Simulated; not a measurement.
# k/tetragonal_perovskite: the cell at several levels of theory, part 3 of 3

The system is k/tetragonal_perovskite, tetragonal perovskite B host, a generated structure that needn't be the ground state.

Plane waves. Earlier steps stand in the parts before.

### Step 4. PBEsol: cell and atoms

It starts from the cell of step 2.

File input.yaml:

```yaml
crystal:
  lattice:
    - [4.1369581659, 0.0, 0.0]
    - [0.0, 8.1737656002, 0.0]
    - [0.0, 0.0, 4.2178853642]
  atoms:
    - { symbol: Ba, position: [0.5, 0.2590424614, 0.4131052586] }
    - { symbol: Zr, position: [0.0, 0.0, 0.9241499552] }
    - { symbol: O, position: [0.5, 0.0, 0.9329585994] }
    - { symbol: O, position: [0.0, 0.2613015374, 0.9419741135] }
    - { symbol: O, position: [0.0, 0.0, 0.4308497796] }
    - { symbol: Ba, position: [0.5, 0.7409575386, 0.4131052586] }
    - { symbol: Ti, position: [0.0, 0.5, 0.8892660104] }
    - { symbol: O, position: [0.5, 0.5, 0.9325898216] }
    - { symbol: O, position: [0.0, 0.7386984626, 0.9419741135] }
    - { symbol: O, position: [0.0, 0.5, 0.4600331097] }
kpoints:
  mp_grid: { grid: [6, 4, 6] }
hamiltonian:
  xc: pbesol
scf:
  occupations: { method: fermi_dirac, width: 0.02 }
relax:
  f_tol: 0.005
  cell: {}
```

Command:

```sh
$ dft run input.yaml --threads 2 --pin off --max-ram 29491MiB --backend cpu --events-out ev --progress --plain --runs-dir out
```

The program printed:

```text
Engine: dft, x86_64-unknown-linux-gnu
Pseudopotentials: kind: paw
Pseudopotential: Ba, paw, valence charge 10, recommended cutoff 420 eV (normal), Ba.paw
Pseudopotential: Zr, paw, valence charge 12, recommended cutoff 420 eV (normal), Zr.paw
Pseudopotential: O, paw, valence charge 6, recommended cutoff 420 eV (normal), O.paw
Pseudopotential: Ti, paw, valence charge 12, recommended cutoff 420 eV (normal), Ti.paw
Functional definition: PBEsol
  exchange = pbesol_x
  correlation = pbesol_c
Crystal: 10 atoms, lattice volume = 142.626 Å³
Basis set: ecut = 420 eV, 2765 PW (Γ), exchange–correlation on 60×120×60 points (8 copies of the dense FFT grid, shifted against one another)
Bands: 50, of which v1, the nominal top of the filled ones, is band 40 counted from 1 (39 counted from 0)
Symmetry: 4 space group operations
Space group: Pmm2 (ITA 25), of the structure as read, at distance tolerance 5.2e-5 Å
k-points: 48 of 144 (time reversal used)
Non-local potential: Ba, projectors of the file, l = 0: 3, l = 1: 2, l = 2: 2, l = 3: 2
Non-local potential: Zr, projectors of the file, l = 0: 3, l = 1: 2, l = 2: 2, l = 3: 2
Non-local potential: O, projectors of the file, l = 0: 2, l = 1: 2, l = 2: 1
Non-local potential: Ti, projectors of the file, l = 0: 3, l = 1: 2, l = 2: 3, l = 3: 1
PAW form: soft (Blöchl's): semilocal exchange-correlation on the pseudo side does not see the compensation charge
PAW frozen core: Ba, regenerated for the run's functional, and the local potential with it (the file was generated under x = pbe(κ = 0.804, μ = 0.2195149727645171), c = pbe(β = 0.06672455060314922))
PAW frozen core: Zr, regenerated for the run's functional, and the local potential with it (the file was generated under x = pbe(κ = 0.804, μ = 0.2195149727645171), c = pbe(β = 0.06672455060314922))
PAW frozen core: O, regenerated for the run's functional, and the local potential with it (the file was generated under x = pbe(κ = 0.804, μ = 0.2195149727645171), c = pbe(β = 0.06672455060314922))
PAW frozen core: Ti, regenerated for the run's functional, and the local potential with it (the file was generated under x = pbe(κ = 0.804, μ = 0.2195149727645171), c = pbe(β = 0.06672455060314922))
PAW one-centre angular grid: Ba, 194 points (default); XC on 64 Gauss nodes
PAW one-centre angular grid: Zr, 590 points (default); XC on 64 Gauss nodes
PAW one-centre angular grid: O, 110 points (default); XC on 64 Gauss nodes
PAW one-centre angular grid: Ti, 590 points (default); XC on 64 Gauss nodes
Initial density: superposition of atomic densities (neutral atoms: chi_scale 0, normalization atom), corrected by the library's trained network
Initial wavefunctions: pseudopotential atomic-orbital guess
Functional: x = pbesol(κ = 0.804, μ = 0.12345679012345678), c = pbesol(β = 0.046)
SCF iter   1: F=—  HF=-21710.358689 eV  |F-HF|=—  |Δ(HF+E_count)|=         —  Δρ=1.62e-2  dr2=3.25e-1  ethr=1.77e-3  ⟨swp⟩=7.2  Hψ=10729  notcnv=0  defer=2
preconditioner: auto → Resta (q_TF=auto, 2.478 Å⁻¹)  ε∞=4.5  [insulator: Δε(μ)=2.138 eV  Ē_g=13.987 eV  σ=0.020 eV  W_gap=1.00  n_scr=38 (ndim 8)  ℏωp=26.0 eV  f_vac=0.000  D(μ)=0.00/eV (n_scr^D=0)  ε∞_Penn≈4.5]
SCF iter   2: F=—  HF=-21710.285499 eV  |F-HF|=—  |Δ(HF+E_count)|=   7.32e-2  Δρ=3.19e-3  dr2=1.69e-2  ethr=4.07e-4  ⟨swp⟩=2.1  Hψ=3936  notcnv=0  defer=184
SCF iter   3: F=—  HF=-21710.283280 eV  |F-HF|=—  |Δ(HF+E_count)|=   2.22e-3  Δρ=1.14e-3  dr2=1.65e-3  ethr=2.11e-5  ⟨swp⟩=2.0  Hψ=3549  notcnv=0  defer=186
SCF iter   4: F=—  HF=-21710.283195 eV  |F-HF|=—  |Δ(HF+E_count)|=   8.49e-5  Δρ=1.35e-4  dr2=2.16e-5  ethr=2.06e-6  ⟨swp⟩=2.0  Hψ=4146  notcnv=0  defer=186
SCF iter   5: F=—  HF=-21710.283064 eV  |F-HF|=—  |Δ(HF+E_count)|=   1.31e-4  Δρ=4.37e-5  dr2=2.20e-6  ethr=2.70e-8  ⟨swp⟩=2.0  Hψ=4070  notcnv=0  defer=186
SCF iter   6: F=—  HF=-21710.283065 eV  |F-HF|=—  |Δ(HF+E_count)|=   1.51e-6  Δρ=1.08e-5  dr2=1.81e-7  ethr=2.75e-9  ⟨swp⟩=2.0  Hψ=3692  notcnv=0  defer=186
SCF iter   7: F=-21710.283065 eV  HF=-21710.283065 eV  |F-HF|=2.17e-9  |Δ(HF+E_count)|=   1.06e-7  Δρ=3.20e-6  dr2=1.60e-8  ethr=1.25e-10  ⟨swp⟩=4.5  Hψ=8317  notcnv=0
SCF 1 converged in 7 iterations: F = -21710.283065 eV  dr2 = 1.60e-8
relax step   1: F+E_penalty+E_count = -21710.28306528 eV  Δ(F+E_penalty+E_count) = +0.000e0 eV  max|allowed force component| = 1.344e-1 eV/Å  Δτ_max = 0.0000 Å  P = -5.384 GPa  Ω = 142.626 Å³  (7 SCF iters, dr2 threshold 1.00e-7 eV, accepted)
Crystal: 10 atoms, lattice volume = 135.247 Å³
Basis set: ecut = 420 eV, 2651 PW (Γ), exchange–correlation on 60×120×60 points (8 copies of the dense FFT grid, shifted against one another)
Initial density: handed on by an earlier stage of this run
Initial wavefunctions: those handed on with the density
iter 1 solved again at ethr=5.11e-5 eV; its pass at ethr=3.10e-3 eV (dr2=4.09e-2 eV) is discarded
SCF iter   1: F=—  HF=-21710.377053 eV  |F-HF|=—  |Δ(HF+E_count)|=         —  Δρ=5.98e-3  dr2=4.10e-2  ethr=5.11e-5  ⟨swp⟩=3.0  Hψ=11146  notcnv=0
preconditioner: auto → Resta (q_TF=auto, 2.500 Å⁻¹)  ε∞=4.5  [insulator: Δε(μ)=2.476 eV  Ē_g=14.307 eV  σ=0.020 eV  W_gap=1.00  n_scr=38 (ndim 8)  ℏωp=26.7 eV  f_vac=0.000  D(μ)=0.00/eV (n_scr^D=0)  ε∞_Penn≈4.5]
SCF iter   2: F=—  HF=-21710.369479 eV  |F-HF|=—  |Δ(HF+E_count)|=   7.57e-3  Δρ=2.40e-3  dr2=8.48e-3  ethr=5.11e-5  ⟨swp⟩=2.5  Hψ=3662  notcnv=0
SCF iter   3: F=—  HF=-21710.368137 eV  |F-HF|=—  |Δ(HF+E_count)|=   1.34e-3  Δρ=5.91e-4  dr2=6.53e-4  ethr=1.06e-5  ⟨swp⟩=2.8  Hψ=4622  notcnv=0
SCF iter   4: F=—  HF=-21710.367990 eV  |F-HF|=—  |Δ(HF+E_count)|=   1.47e-4  Δρ=1.34e-4  dr2=2.06e-5  ethr=8.16e-7  ⟨swp⟩=2.4  Hψ=3892  notcnv=0
SCF iter   5: F=—  HF=-21710.367993 eV  |F-HF|=—  |Δ(HF+E_count)|=   2.72e-6  Δρ=3.61e-5  dr2=1.55e-6  ethr=2.57e-8  ⟨swp⟩=2.2  Hψ=4064  notcnv=0
SCF iter   6: F=-21710.367993 eV  HF=-21710.367993 eV  |F-HF|=1.20e-8  |Δ(HF+E_count)|=   1.52e-8  Δρ=1.02e-5  dr2=1.09e-7  ethr=1.25e-9  ⟨swp⟩=4.5  Hψ=8575  notcnv=0
SCF 2 converged in 6 iterations: F = -21710.367993 eV  dr2 = 1.09e-7
relax step   2: F+E_penalty+E_count = -21710.36799306 eV  Δ(F+E_penalty+E_count) = -8.493e-2 eV  max|allowed force component| = 4.490e-1 eV/Å  Δτ_max = 0.0344 Å  P = +2.868 GPa  Ω = 135.247 Å³  energy of the carried Pulay correction = +2.565e-2 eV  (6 SCF iters, dr2 threshold 1.00e-6 eV, accepted)
Crystal: 10 atoms, lattice volume = 137.517 Å³
Basis set: ecut = 420 eV, 2695 PW (Γ), exchange–correlation on 60×120×60 points (8 copies of the dense FFT grid, shifted against one another)
iter 1 solved again at ethr=4.72e-5 eV; its pass at ethr=3.10e-3 eV (dr2=3.77e-2 eV) is discarded
SCF iter   1: F=—  HF=-21710.385135 eV  |F-HF|=—  |Δ(HF+E_count)|=         —  Δρ=4.11e-3  dr2=3.81e-2  ethr=4.72e-5  ⟨swp⟩=3.0  Hψ=10956  notcnv=0
preconditioner: auto → Resta (q_TF=auto, 2.493 Å⁻¹)  ε∞=4.5  [insulator: Δε(μ)=2.404 eV  Ē_g=14.226 eV  σ=0.020 eV  W_gap=1.00  n_scr=38 (ndim 8)  ℏωp=26.5 eV  f_vac=0.000  D(μ)=0.00/eV (n_scr^D=0)  ε∞_Penn≈4.5]
SCF iter   2: F=—  HF=-21710.377699 eV  |F-HF|=—  |Δ(HF+E_count)|=   7.44e-3  Δρ=1.66e-3  dr2=8.35e-3  ethr=4.72e-5  ⟨swp⟩=3.4  Hψ=3922  notcnv=0
SCF iter   3: F=—  HF=-21710.375583 eV  |F-HF|=—  |Δ(HF+E_count)|=   2.12e-3  Δρ=3.62e-4  dr2=3.42e-4  ethr=1.04e-5  ⟨swp⟩=3.1  Hψ=4245  notcnv=0  defer=1
SCF iter   4: F=—  HF=-21710.375384 eV  |F-HF|=—  |Δ(HF+E_count)|=   1.99e-4  Δρ=1.29e-4  dr2=3.13e-5  ethr=4.28e-7  ⟨swp⟩=2.0  Hψ=4200  notcnv=0
SCF iter   5: F=—  HF=-21710.375380 eV  |F-HF|=—  |Δ(HF+E_count)|=   3.92e-6  Δρ=3.51e-5  dr2=1.43e-6  ethr=3.91e-8  ⟨swp⟩=2.1  Hψ=3494  notcnv=0
SCF iter   6: F=-21710.375380 eV  HF=-21710.375380 eV  |F-HF|=7.97e-8  |Δ(HF+E_count)|=   3.26e-7  Δρ=1.39e-5  dr2=1.89e-7  ethr=1.25e-9  ⟨swp⟩=5.4  Hψ=8649  notcnv=0
SCF 3 converged in 6 iterations: F = -21710.375380 eV  dr2 = 1.89e-7
relax step   3: F+E_penalty+E_count = -21710.37538002 eV  Δ(F+E_penalty+E_count) = -7.387e-3 eV  max|allowed force component| = 3.585e-1 eV/Å  Δτ_max = 0.0401 Å  P = +0.064 GPa  Ω = 137.517 Å³  energy of the carried Pulay correction = +1.762e-2 eV  (6 SCF iters, dr2 threshold 1.00e-6 eV, accepted)
[... from here on, the SCF cycles and remarks between the steps are left out ...]
relax step   4: F+E_penalty+E_count = -21710.38686509 eV  Δ(F+E_penalty+E_count) = -1.149e-2 eV  max|allowed force component| = 2.037e-1 eV/Å  Δτ_max = 0.0471 Å  P = -0.010 GPa  Ω = 137.233 Å³  energy of the carried Pulay correction = +1.861e-2 eV  (6 SCF iters, dr2 threshold 1.00e-6 eV, accepted)
relax step   5: F+E_penalty+E_count = -21710.38887212 eV  Δ(F+E_penalty+E_count) = -2.007e-3 eV  max|allowed force component| = 4.525e-2 eV/Å  Δτ_max = 0.0126 Å  P = -0.113 GPa  Ω = 137.463 Å³  energy of the carried Pulay correction = +1.781e-2 eV  (6 SCF iters, dr2 threshold 1.00e-6 eV, accepted)
relax step   6: F+E_penalty+E_count = -21710.38931851 eV  Δ(F+E_penalty+E_count) = -4.464e-4 eV  max|allowed force component| = 3.148e-2 eV/Å  Δτ_max = 0.0040 Å  P = +0.080 GPa  Ω = 137.375 Å³  energy of the carried Pulay correction = +1.812e-2 eV  (6 SCF iters, dr2 threshold 1.54e-7 eV, accepted)
relax step   7: F+E_penalty+E_count = -21710.38925714 eV  Δ(F+E_penalty+E_count) = +6.137e-5 eV  max|allowed force component| = 5.851e-3 eV/Å  Δτ_max = 0.0015 Å  P = +0.002 GPa  Ω = 137.419 Å³  energy of the carried Pulay correction = +1.796e-2 eV  (6 SCF iters, dr2 threshold 6.19e-8 eV, accepted)
relax step   8: F+E_penalty+E_count = -21710.38925780 eV  Δ(F+E_penalty+E_count) = -6.536e-7 eV  max|allowed force component| = 1.168e-3 eV/Å  Δτ_max = 0.0006 Å  P = -0.001 GPa  Ω = 137.420 Å³  energy of the carried Pulay correction = +1.796e-2 eV  (6 SCF iters, dr2 threshold 2.14e-9 eV, accepted)
relax step   9: F+E_penalty+E_count = -21710.37439567 eV  Δ(F+E_penalty+E_count) = +1.486e-2 eV  max|allowed force component| = 1.060e-3 eV/Å  Δτ_max = 0.0000 Å  P = -0.195 GPa  Ω = 137.420 Å³  stress off target by 2.15e-1 GPa  SCF on the basis re-selected at this cell (its energy is not comparable with the rows above)  (6 SCF iters)
relax step  10: F+E_penalty+E_count = -21710.37514406 eV  Δ(F+E_penalty+E_count) = -7.484e-4 eV  max|allowed force component| = 3.537e-3 eV/Å  Δτ_max = 0.0011 Å  P = +0.002 GPa  Ω = 137.239 Å³  energy of the carried Pulay correction = +6.362e-4 eV  (6 SCF iters, dr2 threshold 1.15e-7 eV, accepted)
iter 1 solved again at ethr=7.28e-8 eV; its pass at ethr=3.10e-3 eV (dr2=5.83e-5 eV) is discarded
SCF iter   1: F=—  HF=-21710.374685 eV  |F-HF|=—  |Δ(HF+E_count)|=         —  Δρ=1.16e-5  dr2=3.00e-8  ethr=7.28e-8  ⟨swp⟩=3.5  Hψ=18315  notcnv=0
preconditioner: auto → Resta (q_TF=auto, 2.494 Å⁻¹)  ε∞=4.5  [insulator: Δε(μ)=2.406 eV  Ē_g=14.200 eV  σ=0.020 eV  W_gap=1.00  n_scr=38 (ndim 8)  ℏωp=26.5 eV  f_vac=0.000  D(μ)=0.00/eV (n_scr^D=0)  ε∞_Penn≈4.5]
SCF iter   2: F=—  HF=-21710.374554 eV  |F-HF|=—  |Δ(HF+E_count)|=   1.31e-4  Δρ=5.66e-6  dr2=7.34e-9  ethr=3.75e-11  ⟨swp⟩=3.8  Hψ=6100  notcnv=0
SCF iter   3: F=—  HF=-21710.374554 eV  |F-HF|=—  |Δ(HF+E_count)|=   6.72e-9  Δρ=2.58e-6  dr2=1.62e-9  ethr=9.17e-12  ⟨swp⟩=2.1  Hψ=3666  notcnv=0
SCF iter   4: F=—  HF=-21710.374554 eV  |F-HF|=—  |Δ(HF+E_count)|=   2.10e-9  Δρ=4.41e-7  dr2=1.01e-10  ethr=2.02e-12  ⟨swp⟩=2.0  Hψ=3459  notcnv=0
iter 5 did not close the SCF: its close was put off for the readings that it lacked (scf_convergence_deferred on its scf_iter line)
SCF iter   5: F=-21710.374554 eV  HF=-21710.374554 eV  |F-HF|=3.64e-12  |Δ(HF+E_count)|=  1.46e-11  Δρ=8.41e-8  dr2=5.14e-12  ethr=1.00e-12  ⟨swp⟩=1.1  Hψ=2403  notcnv=0
iter 6 did not close the SCF: its close was put off for the readings that it lacked (scf_convergence_deferred on its scf_iter line)
SCF iter   6: F=-21710.374554 eV  HF=-21710.374554 eV  |F-HF|=7.28e-12  |Δ(HF+E_count)|=  3.64e-12  Δρ=2.74e-8  dr2=4.31e-13  ethr=1.00e-12  ⟨swp⟩=1.0  Hψ=2400  notcnv=0
iter 7 did not close the SCF: its close was put off for the readings that it lacked (scf_convergence_deferred on its scf_iter line)
SCF iter   7: F=-21710.374554 eV  HF=-21710.374554 eV  |F-HF|=3.64e-12  |Δ(HF+E_count)|=  7.28e-12  Δρ=6.40e-9  dr2=2.52e-14  ethr=1.00e-12  ⟨swp⟩=1.0  Hψ=2402  notcnv=0
iter 8 did not close the SCF: its close was put off for the readings that it lacked (scf_convergence_deferred on its scf_iter line)
SCF iter   8: F=-21710.374554 eV  HF=-21710.374554 eV  |F-HF|=0.00e0  |Δ(HF+E_count)|=    0.00e0  Δρ=2.40e-9  dr2=2.68e-15  ethr=1.00e-12  ⟨swp⟩=1.0  Hψ=2401  notcnv=0
SCF iter   9: F=-21710.374554 eV  HF=-21710.374554 eV  |F-HF|=0.00e0  |Δ(HF+E_count)|=  7.28e-12  Δρ=7.69e-10  dr2=3.36e-16  ethr=1.00e-12  ⟨swp⟩=3.2  Hψ=5419  notcnv=0
SCF 11 converged in 9 iterations: F = -21710.374554 eV  dr2 = 3.36e-16
relax step  11: F+E_penalty+E_count = -21710.37455399 eV  Δ(F+E_penalty+E_count) = +5.901e-4 eV  max|allowed force component| = 3.533e-3 eV/Å  Δτ_max = 0.0000 Å  P = -0.003 GPa  Ω = 137.239 Å³  stress off target by 1.29e-2 GPa  SCF on the basis re-selected at this cell (its energy is not comparable with the rows above)  (9 SCF iters)
basis re-selected at this cell: Δ(F+E_penalty+E_count) = +5.901e-4 eV, ΔP = -0.005 GPa vs the last step (what re-selecting the basis moved, of the pressure what is left beyond the Pulay correction that the steps carried, after the strain that the cell walked since its last selection, with what the two solves' SCF thresholds leave and, on support functions, any second-order correction that the steps lacked; it is no measure of the basis error at this ecutwfc). This SCF's stress stands 1.29e-2 GPa from its target on what of the cell is left free (relax.cell.stress_tol is 5.00e-2 GPa) and its largest allowed force component is 3.53e-3 eV/Å (relax.f_tol is 5.00e-3 eV/Å): within both
SCF converged after 9 iterations
Free energy (F): -21710.374554 eV
Harris-Foulkes:  -21710.374554 eV  (|F-HF|=0.00e0)
Internal energy: -21710.374554 eV  (E = F + TS)
E sigma→0 (E₀):  -21710.374554 eV
Fermi energy:    11.260660 eV
--- Per-component energies (eV) ---
  E_band       = -235.449798
  E_kinetic    = 2000.772606
  E_local      = -4081.405636  (includes V_loc(G=0)·N_el)
  E_nonlocal   = 487.166986
  E_hartree    = 1523.463242
  E_xc         = -1036.732189
  E_vxc        = -1155.521394  (∫ρ·V_xc dr)
  E_paw        = -15112.974428  (= ΣΔE_a)
  E_vpaw       = -533.403633  (= ΣTr[D̂ρ^β])
  E_aug_tail   = 0.014789  (compensation charges beyond the density's cutoff)
  E_ewald      = -5491.499622
  E_core_change = 0.819698  (= ΣΔE_core)
  E_smearing   = -0.000000  (= −TS)
  E_closure    = 0.000000  (closes the sum)
  Σ components = -21710.374554   (vs F -21710.374554, Δ=0.00e0)
--- Forces (eV/Å), atoms counted from 1 ---
  atom   1  Ba    -0.00000000    -0.00071377     0.00135007
  atom   2  Zr     0.00000000    -0.00000000     0.00000155
  atom   3  O     -0.00000000     0.00000000     0.00002817
  atom   4  O     -0.00000000     0.00353275     0.00025986
  atom   5  O     -0.00000000     0.00000000    -0.00123508
  atom   6  Ba    -0.00000000     0.00071377     0.00135007
  atom   7  Ti     0.00000000    -0.00000000    -0.00122528
  atom   8  O     -0.00000000     0.00000000    -0.00238345
  atom   9  O     -0.00000000    -0.00353275     0.00025986
  atom  10  O      0.00000000    -0.00000000     0.00159458
  max |Σ_I F_I| component: 3.68e-7 eV/Å
--- Stress (GPa, compression-positive) ---
       -0.005113      -0.000000       0.000000
       -0.000000       0.009501      -0.000000
        0.000000      -0.000000      -0.012932
  P = ⅓ Tr σ = -0.0028 GPa (-0.028 kbar)
--- Relaxed structure (9 steps of the walk, 9 accepted, 2 SCFs on fresh bases) ---
  F+E_penalty+E_count = -21710.37455399 eV   max|allowed force component| = 3.533e-3 eV/Å   (the final SCF, on the basis selected at the relaxed cell)
  cell:  # Å, volume = 137.2388 Å³
    - [4.0911243498577194, -1.059840210235491e-32, -3.0498998855697585e-33]
    - [-2.0940229764801043e-32, 8.085056308173359, -1.2326686209694605e-17]
    - [-3.109562043835977e-33, -6.360905352079667e-18, 4.1490738877555815]
  atoms:
    - { symbol: Ba, position: [0.5, 0.2593174609273044, 0.41551638496318594] }
    - { symbol: Zr, position: [-5.819281544415494e-36, 1.5101479263512058e-20, 0.9254149141861127] }
    - { symbol: O, position: [0.5, -5.366761468853089e-20, 0.9318228441076961] }
    - { symbol: O, position: [-5.819281544415323e-36, 0.2614782339143784, 0.9417038788421146] }
    - { symbol: O, position: [-5.8192815444154085e-36, -4.7032860709403323e-20, 0.42994564214204756] }
    - { symbol: Ba, position: [0.5, 0.7406825390726957, 0.41551638496318594] }
    - { symbol: Ti, position: [-5.8192815444150664e-36, 0.5, 0.8927336572203481] }
    - { symbol: O, position: [0.5, 0.5, 0.9313334845025089] }
    - { symbol: O, position: [-5.819281544415494e-36, 0.7385217660856216, 0.9417038788421146] }
    - { symbol: O, position: [-5.8192815444150236e-36, 0.5, 0.454314950330685] }
```

Wall time 2 min (2 threads of AMD EPYC 7R13 (Zen 3), shared host); peak memory 0.74 GiB.

Ionic steps:

| step | energy change (meV/atom) | largest force (eV/Å) | pressure (GPa) | volume (Å³/atom) |
| --- | --- | --- | --- | --- |
| 1 | 0.0 | 0.1344 | -5.38 | 14.263 |
| 2 | -8.5 | 0.4490 | 2.87 | 13.525 |
| 3 | -9.2 | 0.3585 | 0.06 | 13.752 |
| 4 | -10.4 | 0.2037 | -0.01 | 13.723 |
| 5 | -10.6 | 0.0453 | -0.11 | 13.746 |
| 6 | -10.6 | 0.0315 | 0.08 | 13.737 |
| 7 | -10.6 | 0.0059 | 0.00 | 13.742 |
| 8 | -10.6 | 0.0012 | 0.00 | 13.742 |
| 9 | -9.1 | 0.0011 | -0.20 | 13.742 |
| 10 | -9.2 | 0.0035 | 0.00 | 13.724 |
| 11 | -9.1 | 0.0035 | 0.00 | 13.724 |

Steps 9, 11 solve the same cell on a plane-wave basis chosen anew, so the energy can jump there without a move.

The table lists every geometry solved, with passes on a fresh basis, whose energies don't compare exactly with the rows above.

|  | before | after | change |
| --- | --- | --- | --- |
| a (Å) | 4.137 | 4.091 | -1.11 % |
| b (Å) | 8.174 | 8.085 | -1.09 % |
| c (Å) | 4.218 | 4.149 | -1.63 % |
| volume (Å³/atom) | 14.263 | 13.724 | -3.78 % |
| shortest distance (Å) | 1.810 | 1.819 | +0.47 % |
| space group | Pmm2 | Pmm2 | same |

### Step 5. The cells side by side

The summary covers parts 1 to 3.

| level | a (Å) | b (Å) | c (Å) | volume (Å³/atom) | space group | SCF geometries |
| --- | --- | --- | --- | --- | --- | --- |
| PBE | 4.137 | 8.174 | 4.218 | 14.263 | Pmm2 | 13 |
| r2SCAN | 4.114 | 8.133 | 4.181 | 13.991 | Pmm2 | 7 |
| PBEsol | 4.091 | 8.085 | 4.149 | 13.724 | Pmm2 | 11 |

In words: From the start to the first minimum the volume moved by +2.7 %. PBEsol gives the smallest cell and PBE the largest; they differ by 3.9 % in volume, a mean of 1.3 % in length.
